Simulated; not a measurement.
# CoCuP2O6: two electronic states of one cell

An SCF can end in more than one state. 

All numbers below are computed with an electronic-structure code (DFT, PBE, plane waves, PAW).

### Step 1. Geometry

Cell: a = 4.365 Å, b = 5.424 Å, c = 5.270 Å, α = 78.95°, β = 77.37°, γ = 99.94°. Nearest neighbours (Å) of the first eight atoms: Cu1: 3 O at 1.87 to 1.96; Co2: 3 O at 1.86 to 2.20; P3: 3 O at 1.33 to 1.47; P4: 1 O at 1.43; O5: 1 P at 1.35; O6: 1 P at 1.33, 1 Co at 1.86; O7: 1 P at 1.70, 1 Cu at 1.92; O8: 1 P at 1.47.

Its coordinates follow in the input file.

The states: A, Cu1 up, Co2 up (collinear spin); B, Cu1 up, Co2 down (collinear spin). Each run reads its own saved solution as saved_state.

### Step 2. State A: the run

input.yaml

```yaml
crystal:
  lattice:
    - [1.57145, -4.072231, 0.056928]
    - [2.741795, 2.120176, 4.171996]
    - [-2.541688, -2.15917, 4.080627]
  atoms:
    - { symbol: Cu, position: [0.688873, 0.908072, 0.522065], spin: 1.0 }
    - { symbol: Co, position: [0.721803, 0.28044, 0.927181], spin: 3.0 }
    - { symbol: P, position: [0.332073, 0.394334, 0.396866] }
    - { symbol: P, position: [0.097335, 0.798485, 0.007331] }
    - { symbol: O, position: [0.060742, 0.240535, 0.570142] }
    - { symbol: O, position: [0.441956, 0.230292, 0.262303] }
    - { symbol: O, position: [0.575336, 0.543095, 0.559041] }
    - { symbol: O, position: [0.238165, 0.521943, 0.162918] }
    - { symbol: O, position: [0.455814, 0.01509, 0.806073] }
    - { symbol: O, position: [0.928867, 0.955378, 0.14894] }
kpoints:
  mp_grid: { grid: [4, 4, 4], shift: [0.0, 0.5, 0.5] }
magnetization:
  spin_polarized: true
scf:
  occupations: { method: fermi_dirac, width: 0.0311 }
  lower_state_search: "off"
  max_iter: 200
hamiltonian:
  pseudopotentials: { kind: paw }
  xc: pbe
basis:
  ecutwfc: 420
  fft_grid_basis: typed
output:
  forces: true
  stress: true
  eigenvalues: true
  bader: true
  populations: true
  elf: true
  write_potential: true
  volumetric_format: npy
  dos:
    e_range: [-12, 8]
    de: 0.05
    projected: { site_lists: { Co: [Co], Cu: [Cu], O: [O], P: [P] } }
checkpoint:
  read: saved_state
```

Standard output (excerpt; [...] marks lines left out):

```text
Warning: checkpoint.read: basis.xc_grid differs: saved 1, current 2 (points along each axis for each point of the dense box; where the key is left out runs that use forces, runs that use the stress, dielectric runs by a finite field, finite-displacement phonons, runs of [...]
Warning: RAYON_NUM_THREADS=2 ignored (pool sized by the plan → 2); use --threads N
[...]
Pseudopotentials: kind: paw
Pseudopotential: Cu, paw, valence charge 19, recommended cutoff 420 eV (normal), Cu.paw
Pseudopotential: Co, paw, valence charge 17, recommended cutoff 420 eV (normal), Co.paw
Pseudopotential: P, paw, valence charge 5, recommended cutoff 420 eV (normal), P.paw
Pseudopotential: O, paw, valence charge 6, recommended cutoff 420 eV (normal), O.paw
Functional definition: PBE
[...]
Crystal: 10 atoms, lattice volume = 116.464 Å³
Basis set: ecut = 420 eV, 2289 PW (Γ), exchange–correlation on 60×80×72 points (8 copies of the dense FFT grid, shifted against one another)
Bands: 53, of which v1, the nominal top of the filled ones, is band 41 counted from 1 (40 counted from 0)
Symmetry: 1 space group operations
Space group: P1 (ITA 1), of the structure as read, at distance tolerance 4.9e-5 Å
Magnetic group: BNS 1.1 (UNI 1), of the structure as read, at distance tolerance 4.9e-5 Å
k-points: 32 of 64 (time reversal used)
[...]
Starting moments: Σ|m| = 4 μB on 2 of 10 sites; this step starts from the density that it was given
[...]
--- Forces (eV/Å), atoms counted from 1 ---
  atom   1  Cu     0.49599495    -0.19059102     0.22126953
  atom   2  Co     1.40082312     0.09130967    -1.58009766
  atom   3  P      6.94650342    -2.55764342    16.02230058
  atom   4  P      2.64776050    -2.91969220    -7.65412592
  atom   5  O    -15.22695812     5.14344035     3.99920880
  atom   6  O      1.71117318   -11.94750059   -17.11670251
  atom   7  O     -0.59527297     2.08319035    -2.33595338
  atom   8  O      6.69424706     7.96031467     2.44778768
[...]
--- Stress (GPa, compression-positive) ---
       31.310636      -1.369109     -12.645354
       -1.369212      24.054332      25.105763
      -12.645309      25.105836      35.744742
  P = ⅓ Tr σ = 30.3699 GPa (303.699 kbar)
--- Band table (eV; the first three rows and the last of 64) ---
[...]
--- Löwdin populations: 10 sites ---
  site symbol       q [e]    m [muB]
     0     Cu     17.9486     0.4596
     1     Co     15.8101     2.5530
     2      P      2.7514     0.0022
     3      P      3.7194     0.0447
     4      O      6.8787     0.0607
     5      O      6.8468     0.1116
     6      O      6.8516     0.1432
     7      O      6.7313     0.0226
     8      O      6.7859     0.2202
     9      O      6.7912     0.0715
  spilling = 0.010791 (of n_electrons = 82.000000)
--- Bader charges: 10 sites ---
  site symbol  charge [e]  shift [e]    m [muB]
     0     Cu      1.0740     0.0051     0.5020
     1     Co      1.3069     0.0000     2.5915
     2      P      3.8375     0.0095     0.0050
     3      P      2.2154     0.0022     0.0453
     4      O     -1.5076     0.0040     0.0624
     5      O     -1.4596     0.0025     0.1015
     6      O     -1.3390     0.0007     0.1278
     7      O     -1.4681     0.0008     0.0263
     8      O     -1.2006     0.0024     0.1811
     9      O     -1.4589     0.0024     0.0724
  estimated error of the sums over rays = 5.4e-4 e
```

Wall time 1.8 min (2 threads of an Arm CPU, shared host); peak memory 0.58 GiB.

### Step 3. State A: levels and charges

States per cell by energy window, from dos.tsv and pdos.tsv (tetrahedra; eV from the Fermi level):

```
from    to  total    up  down  Co d  Cu d   O p   P p
-8.0  -7.0   3.71  1.77  1.94  0.11  0.09  2.64  0.46
-7.0  -6.0   4.54  2.52  2.02  0.18  0.15  3.25  0.55
-6.0  -5.0   5.89  3.32  2.57  0.29  0.32  4.63  0.27
-5.0  -4.0   6.17  2.99  3.17  0.43  0.45  4.80  0.16
-4.0  -3.0   5.25  2.82  2.42  0.74  0.59  3.55  0.12
-3.0  -2.0   7.25  4.42  2.83  1.82  1.63  3.40  0.13
-2.0  -1.0   9.88  5.92  3.96  1.68  5.06  2.43  0.22
-1.0   0.0   5.00  1.95  3.04  1.91  0.94  1.35  0.33
 0.0   1.0   2.32  0.07  2.26  1.24  0.51  0.42  0.05
 1.0   2.0   1.74  0.00  1.74  1.28  0.02  0.25  0.05
 2.0   3.0   0.00  0.00  0.00  0.00  0.00  0.00  0.00
 3.0   4.0   1.25  0.91  0.34  0.02  0.01  0.25  0.36
 4.0   5.0   3.60  1.69  1.91  0.06  0.02  0.79  1.24
```

Gathered by element (positive charge: electrons given up): Löwdin charges also hold the electrons that the projection spills.

```
element  atoms  Bader charge (e)  Bader volume (Å³)  Löwdin charge (e)  Bader moment, size (μB)
     Cu      1             +1.07               12.2              +1.05                     0.50
     Co      1             +1.31               11.7              +1.19                     2.59
      P      2    +2.22 to +3.84        2.9 to 12.4     +1.28 to +2.25             0.01 to 0.05
      O      6    -1.51 to -1.20       11.6 to 14.6     -0.88 to -0.73             0.03 to 0.18
```

The Löwdin projection spills 1.1 % of the electrons and depends on the orbitals chosen; where it disagrees with Bader's partition, neither is an observable.

The main site moments: Cu1 up, Co2 up.

### Step 4. Run from state B

input.yaml

```yaml
crystal:
  lattice:
    - [1.57145, -4.072231, 0.056928]
    - [2.741795, 2.120176, 4.171996]
    - [-2.541688, -2.15917, 4.080627]
  atoms:
    - { symbol: Cu, position: [0.688873, 0.908072, 0.522065], spin: 1.0 }
    - { symbol: Co, position: [0.721803, 0.28044, 0.927181], spin: -3.0 }
    - { symbol: P, position: [0.332073, 0.394334, 0.396866], spin: 0.0 }
    - { symbol: P, position: [0.097335, 0.798485, 0.007331], spin: 0.0 }
    - { symbol: O, position: [0.060742, 0.240535, 0.570142], spin: 0.0 }
    - { symbol: O, position: [0.441956, 0.230292, 0.262303], spin: 0.0 }
    - { symbol: O, position: [0.575336, 0.543095, 0.559041], spin: 0.0 }
    - { symbol: O, position: [0.238165, 0.521943, 0.162918], spin: 0.0 }
    - { symbol: O, position: [0.455814, 0.01509, 0.806073], spin: 0.0 }
    - { symbol: O, position: [0.928867, 0.955378, 0.14894], spin: 0.0 }
kpoints:
  mp_grid: { grid: [4, 4, 4], shift: [0.0, 0.5, 0.5] }
magnetization:
  spin_polarized: true
scf:
  occupations: { method: fermi_dirac, width: 0.0311 }
  lower_state_search: "off"
  max_iter: 200
hamiltonian:
  pseudopotentials: { kind: paw }
  xc: pbe
basis:
  ecutwfc: 420
  fft_grid_basis: typed
output:
  forces: true
  stress: true
  eigenvalues: true
  bader: true
  populations: true
  elf: true
  write_potential: true
  volumetric_format: npy
  dos:
    e_range: [-12, 8]
    de: 0.05
    projected: { site_lists: { Co: [Co], Cu: [Cu], O: [O], P: [P] } }
checkpoint:
  read: saved_state
```

Standard output (excerpt; [...] marks lines left out):

```text
Warning: checkpoint.read: basis.xc_grid differs: saved 1, current 2 (points along each axis for each point of the dense box; where the key is left out runs that use forces, runs that use the stress, dielectric runs by a finite field, finite-displacement phonons, runs of [...]
Warning: RAYON_NUM_THREADS=2 ignored (pool sized by the plan → 2); use --threads N
[...]
[... 6 set-up lines as earlier in the session ...]
[...]
Crystal: 10 atoms, lattice volume = 116.464 Å³
Basis set: ecut = 420 eV, 2289 PW (Γ), exchange–correlation on 60×80×72 points (8 copies of the dense FFT grid, shifted against one another)
[...]
      -12.476983      25.025784      35.883419
  P = ⅓ Tr σ = 30.4032 GPa (304.032 kbar)
--- Band table (eV; the first three rows and the last of 64) ---
[...]
--- Löwdin populations: 10 sites ---
  site symbol       q [e]    m [muB]
     0     Cu     17.9394     0.4566
     1     Co     15.8154    -2.4905
     2      P      2.7511    -0.0057
     3      P      3.7220    -0.0055
     4      O      6.8781    -0.0037
     5      O      6.8482    -0.0692
     6      O      6.8515     0.0673
     7      O      6.7316    -0.0069
     8      O      6.7840    -0.0002
     9      O      6.7947     0.0192
  spilling = 0.010781 (of n_electrons = 82.000000)
--- Bader charges: 10 sites ---
  site symbol  charge [e]  shift [e]    m [muB]
     0     Cu      1.0817     0.0051     0.4935
     1     Co      1.2989     0.0001    -2.5141
     2      P      3.8381     0.0095    -0.0037
     3      P      2.2162     0.0022    -0.0067
     4      O     -1.5067     0.0040    -0.0049
     5      O     -1.4619     0.0024    -0.0575
     6      O     -1.3369     0.0007     0.0487
     7      O     -1.4689     0.0008    -0.0101
     8      O     -1.1998     0.0023     0.0013
     9      O     -1.4606     0.0023     0.0090
  estimated error of the sums over rays = 5.4e-4 e
```

It took 82 s on 2 threads of an Arm CPU, shared host; peak memory 0.58 GiB.

### Step 5. What state B looks like

States per cell by energy window, from dos.tsv and pdos.tsv (tetrahedra; eV from the Fermi level):

```
from    to  total    up  down  Co d  Cu d   O p   P p
-8.0  -7.0   3.85  1.94  1.91  0.12  0.09  2.73  0.48
-7.0  -6.0   4.07  2.03  2.03  0.15  0.13  2.90  0.51
-6.0  -5.0   6.05  2.97  3.08  0.27  0.34  4.73  0.29
-5.0  -4.0   6.29  2.97  3.33  0.42  0.49  4.91  0.16
-4.0  -3.0   5.34  2.65  2.70  0.75  0.61  3.62  0.12
-3.0  -2.0   6.58  2.68  3.91  1.35  1.58  3.23  0.15
-2.0  -1.0  10.31  4.38  5.96  2.14  5.02  2.51  0.19
-1.0   0.0   5.34  3.34  1.99  2.04  0.97  1.51  0.34
 0.0   1.0   2.06  1.06  1.00  1.00  0.50  0.42  0.04
 1.0   2.0   1.94  1.94  0.00  1.48  0.01  0.25  0.05
 2.0   3.0   0.00  0.00  0.00  0.00  0.00  0.00  0.00
 3.0   4.0   1.16  0.36  0.80  0.02  0.01  0.23  0.33
 4.0   5.0   3.56  1.90  1.66  0.06  0.02  0.78  1.22
```

By element, from the tables in the log (a charge is positive for electrons lost): Löwdin charges also hold the electrons that the projection spills.

```
element  atoms  Bader charge (e)  Bader volume (Å³)  Löwdin charge (e)  Bader moment, size (μB)
     Cu      1             +1.08               12.2              +1.06                     0.49
     Co      1             +1.30               11.7              +1.19                     2.51
      P      2    +2.22 to +3.84        2.9 to 12.4     +1.28 to +2.25             0.00 to 0.01
      O      6    -1.51 to -1.20       11.5 to 14.6     -0.88 to -0.73             0.00 to 0.06
```

Löwdin charges rest on a small set of atomic orbitals that misses 1.1 % of the electrons, so they need not add up to the cell's charge and can differ from Bader's even in sign.

The main site moments: Cu1 up, Co2 down.

### Step 6. Results

```
state  free energy (meV/atom)  largest site moment (μB)  size of the net moment (μB/cell)  gap (eV)  pressure (GPa)  largest force (eV/Å)  SCF cycles
    A                     0.7                      2.31                              3.72     metal            30.4                 20.94          23
    B                     0.0                      2.23                              2.04     metal            30.4                 20.77          15
```

States B and A are level within 1 meV per atom. The atoms are far from rest (forces to 20.9 eV/Å), so order and character hold for this geometry alone.

Keep in mind: a 3d oxide or halide that comes out metallic without a U or exact exchange, which may be an insulator in nature; the k mesh is coarse for a cell without a gap; atoms or cell far from equilibrium.
